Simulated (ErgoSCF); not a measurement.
**KCl (SMILES [Cl][K]): HF/def2-TZVPPD**

What is the vertical singlet–triplet gap of KCl at HF/def2-TZVPPD? 

The calculation is run with ErgoSCF 3.8.

15 further runs of the same task are left out: 6 that didn't finish, 9 set aside as unsound or not needed. Runs told in other sessions of the task aren't counted.

## (1) The structure to begin with

The species is KCl (2 atoms), meant as a singlet with charge 0. SMILES: `[Cl][K]`. The coordinates come from a PBE0-D4/def2-TZVP relaxation.

Bond lengths: Cl1–K2 2.684 Å.

## (2) A single-point energy at HF/def2-TZVPPD

Input file run.inp:

```
set_nthreads("env")
molecule_inline Angstrom
Cl 1.142550 -0.405560 0.575750
K  -1.142550 0.405560 -0.575750
EOF
scf.max_number_of_iterations = 120
tmpdir = "."
basis = "def2-TZVPPD"
scf.use_diagonalization = 1
scf.output_mulliken_pop = 1
run "HF"
```

The basis set def2-TZVPPD is read from a file made from the Basis Set Exchange's data (not shown).

Launch:

```console
$ ergo < run.inp
```

The program printed, cut to the lines that bear on the results:

```text
[...]
INSC SCF_general constructor, number of basis functions: 87
[...]
INSC Energy   1 =       -418.88712247384
[...]
INDE E_LUMO =         -0.01279180724
[...]
INSC Energy  17 =      -1058.74836322638  ( diff     -0.000000000001819 )
[...]
RESC CONVERGED after  17 iterations.
RESC FINAL ENERGY:      -1058.74836322638
[...]
INSC SCF: dipole_moment_x [atomic units] =      -3.59098145
INSC SCF: dipole_moment_y [atomic units] =       1.27465620
INSC SCF: dipole_moment_z [atomic units] =      -1.80955544
[...]
```

Run time: 65 s. Hardware: 1 thread of Arm Neoverse N1, shared host; peak memory 0.26 GiB.

## (3) The triplet at the same level

Input file input.ego:

```
set_nthreads(1)
molecule_inline
Cl 2.15910658 -0.76639733 1.08800982
K  -2.15910658 0.76639733 -1.08800982
EOF
charge = 0
basis = "def2-TZVPPD"
tmpdir = "."
scf.output_mulliken_pop = 1
scf.use_diagonalization = 1
scf.max_number_of_iterations = 120
spin_polarization = 2
run "HF"
```

The basis set def2-TZVPPD is read from a file made from the Basis Set Exchange's data (not shown).

Launch:

```console
$ ergo input.ego
```

The program printed, cut to the lines that bear on the results:

```text
[...]
INSC SCF_general constructor, number of basis functions: 87
[...]
INSC Energy   1 =       -418.91777753769
[...]
INDE E_LUMO =         -0.08879791305
[...]
INSC Energy  19 =      -1058.60779718969  ( diff     -0.000000000010004 )
[...]
RESC CONVERGED after  19 iterations.
RESC FINAL ENERGY:      -1058.60779718969
RESC FINAL <S2> =          2.01006164184
[...]
INSC SCF: dipole_moment_x [atomic units] =       1.12380543
INSC SCF: dipole_moment_y [atomic units] =      -0.39890642
INSC SCF: dipole_moment_z [atomic units] =       0.56630430
[...]
```

It took 1.9 min on 1 thread of Arm Neoverse N1, shared host; peak memory 0.26 GiB.

## (4) Summary of results

Level: HF/def2-TZVPPD.

| quantity | value |
| --- | --- |
| singlet: total energy | -1058.74836 Eh |
| singlet: dipole moment | 10.72 D |
| triplet: total energy | -1058.60780 Eh |
| triplet: dipole moment | 3.36 D |
| triplet: ⟨S²⟩ | 2.010 |
| vertical energy of the triplet above the singlet | 3.825 eV |

In words: At this shape the triplet lies 3.82 eV (88 kcal/mol) above the singlet.
